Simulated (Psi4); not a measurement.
**SnCl2 (SMILES [Cl][Sn][Cl]) at B3LYP/def2-QZVPPD (density fitting, core potential, sweep point 7)**

What is the vertical singlet–triplet gap of SnCl2 at B3LYP/def2-QZVPPD (density fitting, core potential, sweep point 7)? The job is set up through a Python script.

The results are computed with Psi4 1.11.

## 1. Starting point

SnCl2: 3 atoms, total charge 0, spin state singlet. SMILES: `[Cl][Sn][Cl]`. Geometry: a GFN2-xTB relaxation, a rough one for these elements and not checked as a minimum.

Bond lengths: Sn1–Cl2 2.378 Å, Sn1–Cl3 2.377 Å. Angles: Cl2–Sn1–Cl3 99.5°.

## 2. The energy at B3LYP/def2-QZVPPD (density fitting, core potential, sweep point 7)

File calc.py:

```python
import psi4

psi4.set_memory(1600000000)
psi4.set_num_threads(1)
psi4.set_output_file('run.log', False)

geom = psi4.geometry("""
0 1
Sn     0.004910    -0.007160    -1.023740
Cl     1.812600    -0.019020     0.521020
Cl    -1.817510     0.026180     0.502720
units angstrom
symmetry c1
""")

psi4.set_options({
    'basis': 'def2-QZVPPD',
    'reference': 'rks',
    'puream': True,
    'scf_type': 'df',
    'dft_radial_points': 99,
    'dft_spherical_points': 590,
})

energy_value, wavefunction = psi4.energy('b3lyp', molecule=geom, return_wfn=True)
print('E =', round(energy_value, 9))
```

The run is started by

```
$ python calc.py
```

run.log:

```text
[...]
    !!!  WARNING: ECP capability is in beta. Please check occupations closely.  !!!
[...]
  Running in c1 symmetry.
[...]
  Nuclear repulsion =  208.601236606419718
[...]
  Multiplicity = 1
[...]
  Nalpha       = 28
  Nbeta        = 28
[...]
    Number of basis functions: 246
[...]
   @DF-RKS iter   1: -1134.66368583954250   -9.01640e-01   3.58942e-03 ADIIS/DIIS
[...]
   @DF-RKS iter   8: -1134.98254649372893   -4.13640e-08   4.12368e-07 DIIS
[...]
    Orbital Energies [Eh]
    ---------------------
    Doubly Occupied:
       1A   -101.512345     2A   -101.512295     3A     -9.444305
       4A     -9.444252     5A     -7.202740     6A     -7.202688
       7A     -7.200099     8A     -7.200046     9A     -7.198851
      10A     -7.198799    11A     -5.149131    12A     -3.493405
      13A     -3.487501    14A     -3.485675    15A     -1.075302
      16A     -1.072202    17A     -1.070665    18A     -1.070519
      19A     -1.065454    20A     -0.809167    21A     -0.793360
      22A     -0.492094    23A     -0.370868    24A     -0.342069
      25A     -0.339164    26A     -0.322015    27A     -0.312645
      28A     -0.290780
[...]
  @DF-RKS Final Energy: -1134.98254649372893
   => Energetics <=
    Nuclear Repulsion Energy =            208.6012366064197181
    One-Electron Energy =               -2064.1326710717285096
    Two-Electron Energy =                 780.8060387591373228
    DFT Exchange-Correlation Energy =     -60.2571507875575278
    Empirical Dispersion Energy =           0.0000000000000000
    VV10 Nonlocal Energy =                  0.0000000000000000
    Total Energy =                      -1134.9825464937291599
[...]
 Multipole Moments:
 ------------------------------------------------------------------------------------
     Multipole            Electronic (a.u.)      Nuclear  (a.u.)        Total (a.u.)
 ------------------------------------------------------------------------------------
 L = 1.  Multiply by 2.5417464519 to convert [e a0] to [Debye]
 Dipole X            :         -0.1952010            0.1894463           -0.0057547
 Dipole Y            :        -40.1085553           38.7973534           -1.3112019
 Dipole Z            :         -0.0000057           -0.0000000           -0.0000057
 Magnitude           :                                                    1.3112145
[...]
```

Standard output:

```text
E = -1134.982546494
```

Run time: 15 s. Hardware: 1 thread of Intel Xeon Platinum 8488C (Sapphire Rapids), shared host; peak memory 1.3 GiB.

## 3. The triplet

File calc.py:

```python
import psi4

psi4.set_memory('1600 MB')
psi4.set_num_threads(1)
psi4.core.set_output_file('output.dat', False)

molecule = psi4.geometry("""
0 3
Sn     0.004910    -0.007160    -1.023740
Cl     1.812600    -0.019020     0.521020
Cl    -1.817510     0.026180     0.502720
symmetry c1
""")

psi4.set_options({
    'reference': 'uks',
    'puream': True,
    'scf_type': 'df',
    'dft_radial_points': 99,
    'dft_spherical_points': 590,
    'maxiter': 150,
})

E = psi4.energy('b3lyp/def2-QZVPPD')
print(f'b3lyp/def2-QZVPPD energy: {E:.10f} Eh')
```

The run is started by

```
$ python calc.py
```

output.dat:

```text
[...]
    !!!  WARNING: ECP capability is in beta. Please check occupations closely.  !!!
[...]
  Running in c1 symmetry.
[...]
  Nuclear repulsion =  208.601236606419718
[...]
  Multiplicity = 3
[...]
  Nalpha       = 29
  Nbeta        = 27
[...]
    Number of basis functions: 246
[...]
   @DF-UKS iter   1: -1134.43851222764170   -6.76466e-01   3.90165e-03 ADIIS/DIIS
[...]
   @DF-UKS iter  11: -1134.87310084119031   -9.55335e-07   8.80452e-07 DIIS
[...]
   @S^2 Observed:                2.004833180E+00
[...]
    Orbital Energies [Eh]
    ---------------------
    Alpha Occupied:
       1A   -101.541044     2A   -101.540995     3A     -9.471692
       4A     -9.471636     5A     -7.234706     6A     -7.234656
       7A     -7.225667     8A     -7.225607     9A     -7.225548
      10A     -7.225492    11A     -5.148110    12A     -3.490064
      13A     -3.488030    14A     -3.485432    15A     -1.077326
      16A     -1.071812    17A     -1.068327    18A     -1.068311
      19A     -1.066884    20A     -0.834517    21A     -0.820180
      22A     -0.511939    23A     -0.399514    24A     -0.361825
      25A     -0.356870    26A     -0.341479    27A     -0.333048
      28A     -0.324002    29A     -0.183776
    Alpha Virtual:
[...]
  @DF-UKS Final Energy: -1134.87310084119031
   => Energetics <=
    Nuclear Repulsion Energy =            208.6012366064197181
    One-Electron Energy =               -2063.3139657878105027
    Two-Electron Energy =                 780.0666906546787231
    DFT Exchange-Correlation Energy =     -60.2270623144779975
    Empirical Dispersion Energy =           0.0000000000000000
    VV10 Nonlocal Energy =                  0.0000000000000000
    Total Energy =                      -1134.8731008411900802
[...]
 Multipole Moments:
 ------------------------------------------------------------------------------------
     Multipole            Electronic (a.u.)      Nuclear  (a.u.)        Total (a.u.)
 ------------------------------------------------------------------------------------
 L = 1.  Multiply by 2.5417464519 to convert [e a0] to [Debye]
 Dipole X            :         -0.1937852            0.1894463           -0.0043388
 Dipole Y            :        -39.7072939           38.7973534           -0.9099405
 Dipole Z            :          0.0000024           -0.0000000            0.0000024
 Magnitude           :                                                    0.9099508
[...]
```

The script printed:

```text
b3lyp/def2-QZVPPD energy: -1134.8731008412 Eh
```

Run time: 30 s. Hardware: 1 thread of Intel Xeon Platinum 8488C (Sapphire Rapids), shared host; peak memory 1.3 GiB.

## 4. Outcome

Level: B3LYP/def2-QZVPPD (density fitting, core potential, sweep point 7).

| quantity | value |
| --- | --- |
| singlet: total energy | -1134.98255 Eh |
| singlet: dipole moment | 3.33 D |
| singlet: HOMO energy | -7.91 eV |
| singlet: LUMO energy | -3.43 eV |
| singlet: HOMO–LUMO gap | 4.48 eV |
| triplet: total energy | -1134.87310 Eh |
| triplet: dipole moment | 2.31 D |
| triplet: HOMO energy (highest over α and β) | -5.00 eV |
| triplet: ⟨S²⟩ | 2.005 |
| vertical energy of the triplet above the singlet | 2.978 eV |

In words: At this shape the triplet lies 2.98 eV (69 kcal/mol) above the singlet.
